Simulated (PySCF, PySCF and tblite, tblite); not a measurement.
# C7H18O3Si: conformers and averaged spectra, part 2 of 4

PySCF and tblite. Atoms count from 0. The steps go on from the part before.

### Step 3. GFN2-xTB relaxation, conformer 2

Job settings and geometry (Å):

```
{"job": {"xc": "GFN2-xTB", "basis": "xTB", "kind": "relax"}, "charge": 0, "multiplicity": 1}
C     -1.896100    -1.867100    -2.253700
C     -1.177900    -1.817200    -0.932800
O     -0.967300    -0.461200    -0.565800
Si    -0.202900    -0.095200     0.858300
C     -1.257800    -0.577900     2.340100
O      0.128900     1.531600     0.882700
C     -0.887000     2.449000     0.500500
C     -0.343200     3.860100     0.678800
O      1.250000    -0.936800     0.895300
C      2.298300    -0.483300     0.059600
C      3.449900    -1.467900     0.172100
H     -1.329600    -1.353900    -3.026000
H     -2.873000    -1.347100    -2.169400
H     -2.075600    -2.897200    -2.571300
H     -0.213300    -2.327900    -1.024700
H     -1.778900    -2.333300    -0.151600
H     -1.439500    -1.651200     2.353400
H     -0.763900    -0.307700     3.269600
H     -2.225100    -0.064400     2.303700
H     -1.770400     2.322500     1.142500
H     -1.170700     2.299200    -0.540900
H     -0.054500     4.034700     1.715300
H      0.549900     4.011700     0.071300
H     -1.108000     4.589900     0.389800
H      1.978300    -0.430200    -0.988200
H      2.634500     0.509400     0.378300
H      3.794900    -1.534200     1.212700
H      4.294100    -1.158000    -0.449500
H      3.135800    -2.468500    -0.129800
```

Output:

```text
step      E/eV     max force
  0   -1040.00500    1.501
  1   -1040.09610    0.750
  2   -1040.12608    0.409
  3   -1040.13836    0.289
  4   -1040.14633    0.191
  5   -1040.15057    0.186
  6   -1040.15728    0.217
  7   -1040.16258    0.198
  8   -1040.16747    0.163
  9   -1040.17196    0.160
 10   -1040.17691    0.149
 11   -1040.18154    0.131
 12   -1040.18514    0.116
 13   -1040.18786    0.115
 14   -1040.19063    0.120
 15   -1040.19374    0.128
 16   -1040.19688    0.118
 17   -1040.20000    0.104
 18   -1040.20315    0.111
 19   -1040.20613    0.136
 20   -1040.20855    0.099
 21   -1040.21031    0.091
 22   -1040.21182    0.072
 23   -1040.21347    0.115
 24   -1040.21517    0.119
 25   -1040.21660    0.071
 26   -1040.21778    0.064
 27   -1040.21893    0.067
 28   -1040.22016    0.098
 29   -1040.22131    0.086
 30   -1040.22212    0.061
 31   -1040.22260    0.046
 32   -1040.22296    0.041
 33   -1040.22335    0.044
 34   -1040.22377    0.040
 35   -1040.22377    0.040
 36   -1040.22398    0.030
 37   -1040.22432    0.022
 38   -1040.22444    0.024
 39   -1040.22493    0.041
 40   -1040.22530    0.043
 41   -1040.22575    0.043
 42   -1040.22619    0.048
 43   -1040.22675    0.047
 44   -1040.22728    0.048
 45   -1040.22768    0.038
 46   -1040.22796    0.031
 47   -1040.22823    0.035
 48   -1040.22854    0.035
 49   -1040.22882    0.031
 50   -1040.22904    0.029
 51   -1040.22928    0.030
 52   -1040.22962    0.041
 53   -1040.23005    0.051
 54   -1040.23045    0.044
 55   -1040.23071    0.033
 56   -1040.23090    0.031
 57   -1040.23110    0.032
 58   -1040.23132    0.030
 59   -1040.23150    0.028
 60   -1040.23166    0.025
 61   -1040.23181    0.028
 62   -1040.23199    0.023
 63   -1040.23218    0.027
 64   -1040.23237    0.029
 65   -1040.23255    0.036
 66   -1040.23274    0.038
 67   -1040.23296    0.037
 68   -1040.23322    0.044
 69   -1040.23358    0.057
 70   -1040.23405    0.063
 71   -1040.23454    0.060
 72   -1040.23492    0.048
 73   -1040.23517    0.035
 74   -1040.23539    0.043
 75   -1040.23567    0.055
 76   -1040.23595    0.048
 77   -1040.23617    0.026
 78   -1040.23631    0.023
 79   -1040.23643    0.021
 80   -1040.23654    0.023
 81   -1040.23665    0.021
 82   -1040.23676    0.019
 83   -1040.23687    0.020
 84   -1040.23700    0.024
 85   -1040.23715    0.026
 86   -1040.23730    0.024
 87   -1040.23744    0.028
 88   -1040.23758    0.029
 89   -1040.23771    0.023
 90   -1040.23783    0.022
 91   -1040.23791    0.018
 92   -1040.23796    0.016
 93   -1040.23803    0.016
 94   -1040.23811    0.018
 95   -1040.23822    0.023
 96   -1040.23835    0.028
 97   -1040.23850    0.027
 98   -1040.23869    0.029
 99   -1040.23889    0.034
100   -1040.23909    0.028
101   -1040.23925    0.029
102   -1040.23939    0.032
103   -1040.23956    0.034
104   -1040.23978    0.044
105   -1040.24002    0.036
106   -1040.24027    0.029
107   -1040.24046    0.023
108   -1040.24059    0.024
109   -1040.24070    0.018
110   -1040.24076    0.011
111   -1040.24079    0.009
112   -1040.24082    0.010
113   -1040.24085    0.011
114   -1040.24088    0.011
115   -1040.24092    0.012
116   -1040.24096    0.015
117   -1040.24102    0.014
118   -1040.24109    0.016
119   -1040.24117    0.016
120   -1040.24126    0.022
121   -1040.24135    0.020
122   -1040.24143    0.018
123   -1040.24149    0.018
124   -1040.24156    0.015
125   -1040.24163    0.019
126   -1040.24170    0.019
127   -1040.24178    0.020
128   -1040.24185    0.017
129   -1040.24192    0.017
130   -1040.24201    0.022
131   -1040.24211    0.024
132   -1040.24220    0.022
133   -1040.24230    0.021
134   -1040.24240    0.023
135   -1040.24251    0.025
136   -1040.24263    0.030
137   -1040.24275    0.027
138   -1040.24286    0.018
139   -1040.24296    0.023
140   -1040.24307    0.020
141   -1040.24319    0.022
142   -1040.24331    0.019
143   -1040.24341    0.018
144   -1040.24349    0.014
145   -1040.24355    0.014
146   -1040.24360    0.014
147   -1040.24365    0.016
148   -1040.24369    0.014
149   -1040.24373    0.014
150   -1040.24376    0.012
151   -1040.24379    0.010
152   -1040.24382    0.010
153   -1040.24385    0.012
154   -1040.24389    0.014
155   -1040.24393    0.014
156   -1040.24397    0.011
157   -1040.24400    0.010
158   -1040.24403    0.012
159   -1040.24408    0.016
160   -1040.24414    0.016
161   -1040.24423    0.021
162   -1040.24436    0.026
163   -1040.24452    0.031
164   -1040.24468    0.026
165   -1040.24480    0.020
166   -1040.24489    0.024
167   -1040.24496    0.023
168   -1040.24505    0.023
169   -1040.24515    0.019
170   -1040.24524    0.016
171   -1040.24530    0.016
172   -1040.24538    0.019
173   -1040.24546    0.017
174   -1040.24553    0.015
175   -1040.24557    0.012
176   -1040.24560    0.012
177   -1040.24563    0.011
178   -1040.24566    0.011
179   -1040.24569    0.013
180   -1040.24572    0.011
181   -1040.24575    0.011
182   -1040.24578    0.009
183   -1040.24580    0.009
184   -1040.24583    0.010
185   -1040.24586    0.012
186   -1040.24590    0.013
187   -1040.24594    0.015
188   -1040.24599    0.015
189   -1040.24604    0.013
190   -1040.24610    0.017
191   -1040.24617    0.023
192   -1040.24625    0.025
193   -1040.24633    0.021
194   -1040.24641    0.022
195   -1040.24650    0.021
196   -1040.24659    0.023
197   -1040.24667    0.023
198   -1040.24675    0.019
199   -1040.24681    0.014
200   -1040.24686    0.017
201   -1040.24690    0.013
202   -1040.24694    0.013
203   -1040.24699    0.016
204   -1040.24707    0.015
205   -1040.24715    0.019
206   -1040.24720    0.015
207   -1040.24725    0.011
208   -1040.24729    0.010
209   -1040.24733    0.010
210   -1040.24736    0.010
211   -1040.24738    0.010
212   -1040.24739    0.008
213   -1040.24741    0.008
214   -1040.24743    0.007
215   -1040.24744    0.008
216   -1040.24746    0.007
217   -1040.24748    0.008
218   -1040.24749    0.009
219   -1040.24751    0.008
220   -1040.24753    0.007
221   -1040.24754    0.007
222   -1040.24756    0.008
223   -1040.24758    0.010
224   -1040.24760    0.010
225   -1040.24763    0.009
226   -1040.24765    0.008
227   -1040.24768    0.010
228   -1040.24770    0.011
229   -1040.24773    0.010
230   -1040.24774    0.010
231   -1040.24776    0.009
232   -1040.24778    0.010
233   -1040.24780    0.010
234   -1040.24782    0.009
235   -1040.24784    0.009
236   -1040.24786    0.009
237   -1040.24788    0.008
238   -1040.24790    0.007
239   -1040.24792    0.008
240   -1040.24793    0.007
241   -1040.24794    0.006
242   -1040.24795    0.007
243   -1040.24796    0.005
244   -1040.24796    0.007
245   -1040.24797    0.005
246   -1040.24798    0.007
247   -1040.24800    0.008
248   -1040.24801    0.009
249   -1040.24802    0.009
250   -1040.24803    0.007
251   -1040.24805    0.012
252   -1040.24807    0.013
253   -1040.24810    0.012
254   -1040.24812    0.010
255   -1040.24814    0.007
256   -1040.24815    0.010
257   -1040.24817    0.010
258   -1040.24818    0.009
259   -1040.24820    0.011
260   -1040.24821    0.009
261   -1040.24823    0.010
262   -1040.24825    0.010
263   -1040.24827    0.010
264   -1040.24830    0.013
265   -1040.24833    0.013
266   -1040.24837    0.014
267   -1040.24841    0.012
268   -1040.24843    0.009
269   -1040.24846    0.012
270   -1040.24849    0.013
271   -1040.24852    0.012
272   -1040.24855    0.012
273   -1040.24859    0.014
274   -1040.24862    0.011
275   -1040.24864    0.010
276   -1040.24865    0.009
277   -1040.24867    0.006
278   -1040.24867    0.005
279   -1040.24868    0.004
```

Gain 0.244 eV; displacement 0.44 Å root mean square.

### Step 4. GFN2-xTB relaxation, conformer 3

Job settings and geometry (Å):

```
{"job": {"xc": "GFN2-xTB", "basis": "xTB", "kind": "relax"}, "charge": 0, "multiplicity": 1}
C      0.775200     3.775600     0.145200
C     -0.156600     2.575000     0.191700
O      0.665900     1.396300     0.226900
Si    -0.086100    -0.077900     0.387100
C     -0.437600    -0.439800     2.203500
O      0.915500    -1.254000    -0.247400
C      2.324400    -1.131600    -0.045200
C      2.998200    -2.362900    -0.619600
O     -1.497700    -0.074000    -0.484600
C     -2.050700    -1.310000    -0.923700
C     -3.379800    -1.028500    -1.605200
H      1.400100     3.734700    -0.741900
H      1.427400     3.798000     1.025200
H      0.192900     4.706000     0.121800
H     -0.802700     2.579600    -0.681700
H     -0.775400     2.632600     1.116200
H     -0.901100    -1.417400     2.319200
H      0.486100    -0.431500     2.781900
H     -1.114500     0.315500     2.620100
H      2.562800    -1.068400     1.034700
H      2.706200    -0.236500    -0.546000
H      2.615200    -3.272200    -0.137800
H      2.773500    -2.452000    -1.679000
H      4.070300    -2.328200    -0.494600
H     -1.370700    -1.782100    -1.645700
H     -2.219100    -1.988300    -0.075200
H     -3.241100    -0.340700    -2.449000
H     -4.067500    -0.538200    -0.903100
H     -3.833100    -1.951100    -1.966400
```

Output:

```text
step      E/eV     max force
  0   -1040.01227    1.464
  1   -1040.12254    0.899
  2   -1040.17625    0.414
  3   -1040.18929    0.333
  4   -1040.19666    0.146
  5   -1040.20051    0.184
  6   -1040.20651    0.195
  7   -1040.21150    0.209
  8   -1040.21668    0.146
  9   -1040.22127    0.152
 10   -1040.22559    0.125
 11   -1040.22926    0.122
 12   -1040.23241    0.090
 13   -1040.23527    0.110
 14   -1040.23806    0.106
 15   -1040.24084    0.130
 16   -1040.24367    0.096
 17   -1040.24655    0.089
 18   -1040.24925    0.080
 19   -1040.25142    0.101
 20   -1040.25291    0.068
 21   -1040.25386    0.054
 22   -1040.25450    0.049
 23   -1040.25493    0.064
 24   -1040.25520    0.046
 25   -1040.25536    0.019
 26   -1040.25536    0.019
 27   -1040.25542    0.017
 28   -1040.25555    0.015
 29   -1040.25560    0.017
 30   -1040.25581    0.024
 31   -1040.25602    0.029
 32   -1040.25624    0.033
 33   -1040.25644    0.035
 34   -1040.25667    0.033
 35   -1040.25698    0.047
 36   -1040.25734    0.053
 37   -1040.25766    0.037
 38   -1040.25793    0.037
 39   -1040.25819    0.030
 40   -1040.25847    0.032
 41   -1040.25873    0.032
 42   -1040.25899    0.035
 43   -1040.25931    0.040
 44   -1040.25979    0.045
 45   -1040.26048    0.053
 46   -1040.26129    0.059
 47   -1040.26203    0.061
 48   -1040.26269    0.055
 49   -1040.26355    0.062
 50   -1040.26472    0.078
 51   -1040.26587    0.064
 52   -1040.26660    0.043
 53   -1040.26697    0.039
 54   -1040.26724    0.051
 55   -1040.26755    0.053
 56   -1040.26788    0.042
 57   -1040.26822    0.025
 58   -1040.26836    0.028
 59   -1040.26861    0.020
 60   -1040.26871    0.021
 61   -1040.26878    0.018
 62   -1040.26886    0.016
 63   -1040.26898    0.020
 64   -1040.26912    0.027
 65   -1040.26926    0.033
 66   -1040.26943    0.034
 67   -1040.26969    0.030
 68   -1040.27010    0.044
 69   -1040.27060    0.044
 70   -1040.27103    0.033
 71   -1040.27127    0.033
 72   -1040.27146    0.027
 73   -1040.27163    0.023
 74   -1040.27187    0.023
 75   -1040.27193    0.021
 76   -1040.27203    0.017
 77   -1040.27209    0.015
 78   -1040.27216    0.013
 79   -1040.27222    0.013
 80   -1040.27227    0.010
 81   -1040.27230    0.010
 82   -1040.27232    0.010
 83   -1040.27234    0.009
 84   -1040.27238    0.011
 85   -1040.27243    0.017
 86   -1040.27251    0.026
 87   -1040.27264    0.033
 88   -1040.27285    0.035
 89   -1040.27310    0.029
 90   -1040.27333    0.022
 91   -1040.27349    0.022
 92   -1040.27357    0.020
 93   -1040.27365    0.019
 94   -1040.27377    0.020
 95   -1040.27397    0.028
 96   -1040.27426    0.037
 97   -1040.27465    0.038
 98   -1040.27511    0.038
 99   -1040.27550    0.031
100   -1040.27540    0.082
101   -1040.27594    0.039
102   -1040.27612    0.026
103   -1040.27638    0.015
104   -1040.27649    0.020
105   -1040.27659    0.024
106   -1040.27673    0.028
107   -1040.27695    0.025
108   -1040.27722    0.024
109   -1040.27747    0.025
110   -1040.27772    0.031
111   -1040.27800    0.034
112   -1040.27831    0.031
113   -1040.27865    0.028
114   -1040.27895    0.029
115   -1040.27905    0.025
116   -1040.27922    0.016
117   -1040.27932    0.017
118   -1040.27943    0.014
119   -1040.27954    0.016
120   -1040.27964    0.023
121   -1040.27971    0.021
122   -1040.27976    0.017
123   -1040.27980    0.013
124   -1040.27984    0.010
125   -1040.27989    0.012
126   -1040.27994    0.014
127   -1040.28000    0.015
128   -1040.28005    0.014
129   -1040.28010    0.012
130   -1040.28015    0.013
131   -1040.28018    0.019
132   -1040.28021    0.009
133   -1040.28025    0.009
134   -1040.28027    0.009
135   -1040.28028    0.008
136   -1040.28029    0.008
137   -1040.28031    0.008
138   -1040.28032    0.008
139   -1040.28034    0.011
140   -1040.28037    0.010
141   -1040.28041    0.012
142   -1040.28046    0.016
143   -1040.28053    0.020
144   -1040.28061    0.023
145   -1040.28076    0.025
146   -1040.28100    0.028
147   -1040.28144    0.044
148   -1040.28184    0.078
149   -1040.28172    0.083
150   -1040.28199    0.092
151   -1040.28284    0.038
152   -1040.28310    0.046
153   -1040.28344    0.030
154   -1040.28362    0.053
155   -1040.28375    0.025
156   -1040.28391    0.028
157   -1040.28407    0.043
158   -1040.28420    0.025
159   -1040.28437    0.020
160   -1040.28450    0.016
161   -1040.28458    0.016
162   -1040.28462    0.016
163   -1040.28467    0.015
164   -1040.28471    0.012
165   -1040.28474    0.011
166   -1040.28476    0.009
167   -1040.28479    0.008
168   -1040.28480    0.007
169   -1040.28482    0.009
170   -1040.28484    0.012
171   -1040.28488    0.014
172   -1040.28492    0.013
173   -1040.28497    0.013
174   -1040.28501    0.012
175   -1040.28504    0.010
176   -1040.28508    0.011
177   -1040.28511    0.012
178   -1040.28514    0.016
179   -1040.28518    0.015
180   -1040.28520    0.010
181   -1040.28523    0.012
182   -1040.28526    0.009
183   -1040.28529    0.010
184   -1040.28531    0.008
185   -1040.28532    0.009
186   -1040.28534    0.010
187   -1040.28536    0.008
188   -1040.28537    0.008
189   -1040.28538    0.006
190   -1040.28539    0.006
191   -1040.28540    0.006
192   -1040.28541    0.005
193   -1040.28541    0.005
194   -1040.28542    0.004
195   -1040.28542    0.004
196   -1040.28543    0.004
```

Relaxing gained 0.273 eV and moved the atoms by 0.52 Å on average (rms).

### Step 5. Shieldings, conformer 1: PBE0/6-31G*

Job settings and geometry (Å):

```
{"job": {"xc": "PBE0", "basis": "6-31G*", "kind": "nmr", "pop": true}, "charge": 0, "multiplicity": 1}
C      2.703773    -0.676834    -1.020623
C      1.549896    -1.651882    -0.840607
O      0.338332    -1.000133    -0.556543
Si    -0.070092    -0.158680     0.788114
C      0.248539    -1.199862     2.345856
O     -1.616200     0.293319     0.581724
C     -2.758937    -0.495584     0.369908
C     -2.852101    -0.988779    -1.066613
O      0.767963     1.214671     1.018784
C      0.445426     2.518709     0.601294
C      0.624863     2.699443    -0.898538
H      3.622753    -1.220365    -1.223845
H      2.821710    -0.086726    -0.116216
H      2.495463    -0.004851    -1.848964
H      1.782589    -2.355470    -0.032549
H      1.383971    -2.219966    -1.762803
H     -0.321859    -0.838696     3.195297
H     -0.027418    -2.237503     2.179623
H      1.296024    -1.180206     2.628383
H     -3.617690     0.140758     0.611939
H     -2.751269    -1.348433     1.057540
H     -1.964136    -1.566270    -1.305195
H     -3.736725    -1.607523    -1.192154
H     -2.907269    -0.143215    -1.747076
H     -0.590828     2.735586     0.878100
H      1.112241     3.190504     1.152301
H      1.655663     2.499758    -1.179896
H      0.367309     3.715775    -1.184972
H     -0.021898     2.000404    -1.421408
```

Output:

```text
coarse grid: 23648 points
cycle   1  E = -792.0214727385  dE =  1.258e+00  |g| = 1.068e+00  |ddm| = 4.616e+00
cycle   2  E = -791.8411027504  dE =  1.804e-01  |g| = 1.453e+00  |ddm| = 2.203e+00
cycle   3  E = -792.2471022457  dE = -4.060e-01  |g| = 1.351e-01  |ddm| = 1.389e+00
cycle   4  E = -792.2508208499  dE = -3.719e-03  |g| = 4.035e-02  |ddm| = 1.350e-01
cycle   5  E = -792.2512224579  dE = -4.016e-04  |g| = 5.844e-03  |ddm| = 3.686e-02
cycle   6  E = -792.2512276729  dE = -5.215e-06  |g| = 3.166e-03  |ddm| = 6.650e-03
cycle   7  E = -792.2512295363  dE = -1.863e-06  |g| = 4.254e-04  |ddm| = 2.645e-03
final grid: 220704 points
cycle   8  E = -792.1464463983  dE = -3.847e-05  |g| = 1.399e-02  |ddm| = 2.942e-02
cycle   9  E = -792.1464187768  dE =  2.762e-05  |g| = 1.847e-02  |ddm| = 2.445e-02
cycle  10  E = -792.1464907053  dE = -7.193e-05  |g| = 1.666e-03  |ddm| = 1.385e-02
cycle  11  E = -792.1464913045  dE = -5.993e-07  |g| = 1.517e-04  |ddm| = 1.643e-03
cycle  12  E = -792.1464913090  dE = -4.475e-09  |g| = 4.461e-05  |ddm| = 1.772e-04
cycle  13  E = -792.1464913094  dE = -4.009e-10  |g| = 2.059e-05  |ddm| = 6.710e-05
converged SCF energy = -792.1464913094

GIAO shielding tensors (ppm)
atom      isotropic    diamagn.    paramagn.     s11        s22        s33       span
  0 C      175.148     251.408     -76.260    159.023    176.242    190.180     31.157
  1 C      137.850     238.848    -100.998    107.651    127.760    178.139     70.488
  2 O      257.831     399.454    -141.623    204.146    281.894    287.454     83.308
  3 Si     450.778     885.631    -434.853    431.479    455.997    464.859     33.380
  4 C      200.883     253.985     -53.102    194.676    200.659    207.314     12.638
  5 O      284.259     397.370    -113.112    238.779    299.629    314.369     75.590
  6 C      137.096     237.673    -100.576    105.429    127.959    177.900     72.471
  7 C      176.968     250.676     -73.708    160.062    177.222    193.620     33.558
  8 O      268.897     396.277    -127.380    233.809    278.729    294.154     60.345
  9 C      137.312     239.116    -101.804    106.897    126.152    178.886     71.989
 10 C      174.969     251.851     -76.882    157.867    175.356    191.684     33.817
 11 H       31.538      30.010       1.527     27.443     28.603     38.567     11.124
 12 H       30.643      32.058      -1.415     26.526     31.771     33.632      7.106
 13 H       30.852      31.773      -0.921     27.548     29.988     35.021      7.473
 14 H       28.262      30.436      -2.174     23.187     28.480     33.120      9.933
 15 H       28.251      29.806      -1.554     22.702     28.117     33.935     11.233
 16 H       32.493      30.958       1.535     28.068     29.891     39.519     11.451
 17 H       32.591      31.882       0.708     28.176     30.467     39.130     10.953
 18 H       32.356      31.806       0.550     27.828     30.689     38.552     10.725
 19 H       28.259      29.130      -0.871     22.708     27.870     34.200     11.492
 20 H       28.225      29.619      -1.394     22.862     28.487     33.327     10.464
 21 H       30.425      31.486      -1.061     24.948     31.494     34.833      9.885
 22 H       31.711      29.818       1.893     27.797     28.605     38.731     10.934
 23 H       31.001      31.171      -0.169     27.836     29.468     35.699      7.863
 24 H       27.918      30.174      -2.255     23.156     27.783     32.816      9.659
 25 H       28.394      29.446      -1.052     22.897     27.922     34.363     11.466
 26 H       30.912      31.770      -0.858     27.300     30.285     35.150      7.850
 27 H       31.532      30.456       1.076     27.662     28.315     38.619     10.958
 28 H       30.801      33.166      -2.365     26.923     31.728     33.751      6.827
```

It took 38 s on 1 thread of Intel Xeon 6975P-C, shared host; peak memory 1 GiB.

This run: HOMO -7.52 eV, LUMO 2.26 eV; dipole 0.76 D.

(Part 2 of 4 ends here.)
